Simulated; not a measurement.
# Sr3Ca: a listed cell, distorted in several ways

How do energy, forces, pressure and gap of Sr3Ca change under moves of single atoms, random distortions, further strains and shifts, distortions that keep the symmetry? Each case is one self-consistent run.

Method: DFT PBEsol, scalar-relativistic, plane waves, PAW.

## Step 1: The structure to begin with

The structure is cubic, space group Pm-3m (No. 221). Conventional cell: a = 5.989 Å, b = 5.989 Å, c = 5.989 Å, α = 90.00°, β = 90.00°, γ = 90.00°. Around Sr (site symmetry 4/mmm) lie 8 Sr at 4.23 Å and 4 Ca at 4.23 Å. Around Ca (site symmetry m-3m) lie 12 Sr at 4.23 Å.

Coordinates:

```
Sr Ca
1.0
     5.98875    0.00000    0.00000
     0.00000    5.98875    0.00000
     0.00000    0.00000    5.98875
Sr Ca
3 1
Direct
  0.00000 0.50000 0.50000
  0.50000 0.00000 0.50000
  0.50000 0.50000 0.00000
  0.00000 0.00000 0.00000
```

The structure comes from the Materials Project (structure only).

## Step 2: One atom moved

Against the listed cell: atom 3 (Sr) moved by 0.09 Å.

Contents of input.yaml:

```yaml
crystal:
  lattice:
    - [5.9887522367, 0.0, 0.0]
    - [0.0, 5.9887522367, 0.0]
    - [0.0, 0.0, 5.9887522367]
  atoms:
    - { symbol: Sr, position: [0.0, 0.5, 0.5] }
    - { symbol: Sr, position: [0.5, 0.0, 0.5] }
    - { symbol: Sr, position: [0.5, 0.5150281722, 0.0] }
    - { symbol: Ca, position: [0.0, 0.0, 0.0] }
basis:
  ecutwfc: 420
kpoints:
  mp_grid: { grid: [6, 6, 6] }
hamiltonian:
  xc: pbesol
scf:
  occupations: { method: gaussian, width: 0.1 }
output:
  forces: true
  stress: true
  eigenvalues: true
```

## Step 3: A change within the space group

Contents of input.yaml:

```yaml
crystal:
  lattice:
    - [6.0044427676, 0.0, 0.0]
    - [0.0, 6.0044427676, 0.0]
    - [0.0, 0.0, 6.0044427676]
  atoms:
    - { symbol: Sr, position: [0.0, 0.5, 0.5] }
    - { symbol: Sr, position: [0.5, 0.0, 0.5] }
    - { symbol: Sr, position: [0.5, 0.5, 0.0] }
    - { symbol: Ca, position: [0.0, 0.0, 0.0] }
basis:
  ecutwfc: 420
kpoints:
  mp_grid: { grid: [8, 8, 8] }
hamiltonian:
  xc: pbesol
scf:
  occupations: { method: gaussian, width: 0.1 }
output:
  forces: true
  stress: true
  eigenvalues: true
  populations: true
```

## Step 4: A distortion of lower symmetry

Contents of input.yaml:

```yaml
crystal:
  lattice:
    - [5.9450343454, 0.0019164007, -0.2230211333]
    - [0.0019164007, 6.3043594796, 0.0019164007]
    - [-0.2230211333, 0.0019164007, 5.9450343454]
  atoms:
    - { symbol: Sr, position: [-0.0089198652, 0.494956485, 0.5036811841] }
    - { symbol: Sr, position: [0.5051159175, 0.0, 0.4948840825] }
    - { symbol: Sr, position: [0.4963188159, 0.505043515, 0.0089198652] }
    - { symbol: Ca, position: [0.0074851318, 0.0, -0.0074851318] }
basis:
  ecutwfc: 420
kpoints:
  mp_grid: { grid: [6, 6, 6] }
hamiltonian:
  xc: pbesol
scf:
  occupations: { method: gaussian, width: 0.1 }
output:
  forces: true
  stress: true
  eigenvalues: true
```

## Step 5: A change within the space group

Contents of input.yaml:

```yaml
crystal:
  lattice:
    - [5.812922471, 0.0, 0.0]
    - [0.0, 5.812922471, 0.0]
    - [0.0, 0.0, 5.812922471]
  atoms:
    - { symbol: Sr, position: [0.0, 0.5, 0.5] }
    - { symbol: Sr, position: [0.5, 0.0, 0.5] }
    - { symbol: Sr, position: [0.5, 0.5, 0.0] }
    - { symbol: Ca, position: [0.0, 0.0, 0.0] }
basis:
  ecutwfc: 420
kpoints:
  mp_grid: { grid: [8, 8, 8] }
hamiltonian:
  xc: pbesol
scf:
  occupations: { method: gaussian, width: 0.1 }
output:
  forces: true
  stress: true
  eigenvalues: true
```

## Step 6: A distortion that keeps the symmetry

input.yaml: that of step 5 with these lines changed.

```diff
@@ -2,5 +2,5 @@
   lattice:
-    - [5.812922471, 0.0, 0.0]
-    - [0.0, 5.812922471, 0.0]
-    - [0.0, 0.0, 5.812922471]
+    - [6.2110547197, 0.0, 0.0]
+    - [0.0, 6.2110547197, 0.0]
+    - [0.0, 0.0, 6.2110547197]
   atoms:
@@ -22 +22,2 @@
   eigenvalues: true
+  populations: true
```

## Step 7: A random distortion, cell strained

Contents of input.yaml:

```yaml
crystal:
  lattice:
    - [5.9006576913, 0.0113187417, 0.1767280785]
    - [0.0113187417, 6.1663187405, 0.065696612]
    - [0.1767280785, 0.065696612, 5.8929322009]
  atoms:
    - { symbol: Sr, position: [0.0209943566, 0.4531104329, 0.469594668] }
    - { symbol: Sr, position: [0.4822934735, 0.0109304906, 0.5043798773] }
    - { symbol: Sr, position: [0.4927213553, 0.52976413, -0.0154723382] }
    - { symbol: Ca, position: [0.0039908146, 0.0061949465, 0.0414961231] }
basis:
  ecutwfc: 420
kpoints:
  mp_grid: { grid: [6, 6, 6] }
hamiltonian:
  xc: pbesol
scf:
  occupations: { method: gaussian, width: 0.1 }
output:
  forces: true
  stress: true
  eigenvalues: true
```

## Step 8: A change within a subgroup

Contents of input.yaml:

```yaml
crystal:
  lattice:
    - [5.8540651989, 0.0149718806, 0.0149718806]
    - [0.0149718806, 5.7642339153, -0.002635051]
    - [0.0149718806, -0.002635051, 5.7642339153]
  atoms:
    - { symbol: Sr, position: [0.0, 0.500384415, 0.499615585] }
    - { symbol: Sr, position: [0.485954113, -0.0458049185, 0.4683947828] }
    - { symbol: Sr, position: [0.514045887, 0.5316052172, 0.0458049185] }
    - { symbol: Ca, position: [0.0, 0.0138152863, -0.0138152863] }
basis:
  ecutwfc: 420
kpoints:
  mp_grid: { grid: [6, 6, 6] }
hamiltonian:
  xc: pbesol
scf:
  occupations: { method: gaussian, width: 0.1 }
output:
  forces: true
  stress: true
  eigenvalues: true
```

Before running it: what results should come out? Wanted: for each run, case; energy; pressure; largest force.

The runs gave:

| step | case | energy (meV/atom) | pressure (GPa) | largest force (eV/Å) | gap on the mesh (eV) |
| --- | --- | --- | --- | --- | --- |
| 2 | one atom moved | +0.0 | -1.0 | 0.14 | 0.00 |
| 3 | a change within the space group | +1.8* | -1.1 | 0.00 | 0.00 |
| 4 | a distortion of lower symmetry | +27.6 | -1.3 | 0.13 | 0.00 |
| 5 | a change within the space group | -18.6* | -0.1 | 0.00 | 0.00 |
| 6 | a distortion that keeps the symmetry | +58.6* | -1.9 | 0.00 | 0.00 |
| 7 | a random distortion, cell strained | +63.3 | -0.7 | 0.79 | 0.00 |
| 8 | a change within a subgroup | +76.5 | 0.4 | 1.22 | 0.00 |

Energies are counted from step 2, with the smearing taken to zero; a star marks another k mesh, which can shift energies by itself, so starred rows don't rank against the others. A gap of 0.00 means none on the mesh at this level.

In words: Among the distorted cells of the listed formula and level the largest force, 1.22 eV/Å, comes in step 8, shared by 2 atoms. The pressure is 0.4 GPa in the smallest cell and -1.9 GPa in the largest; between them shape and moved atoms count too. The distorted cells of the listed formula and level show no gap on the mesh.

Timing: 7 timed runs behind this (PBEsol single point; inputs of 4 atoms) took 7.3 to 48 s of wall time each (median 23 s), on one thread (processor not recorded). The program was a development build.
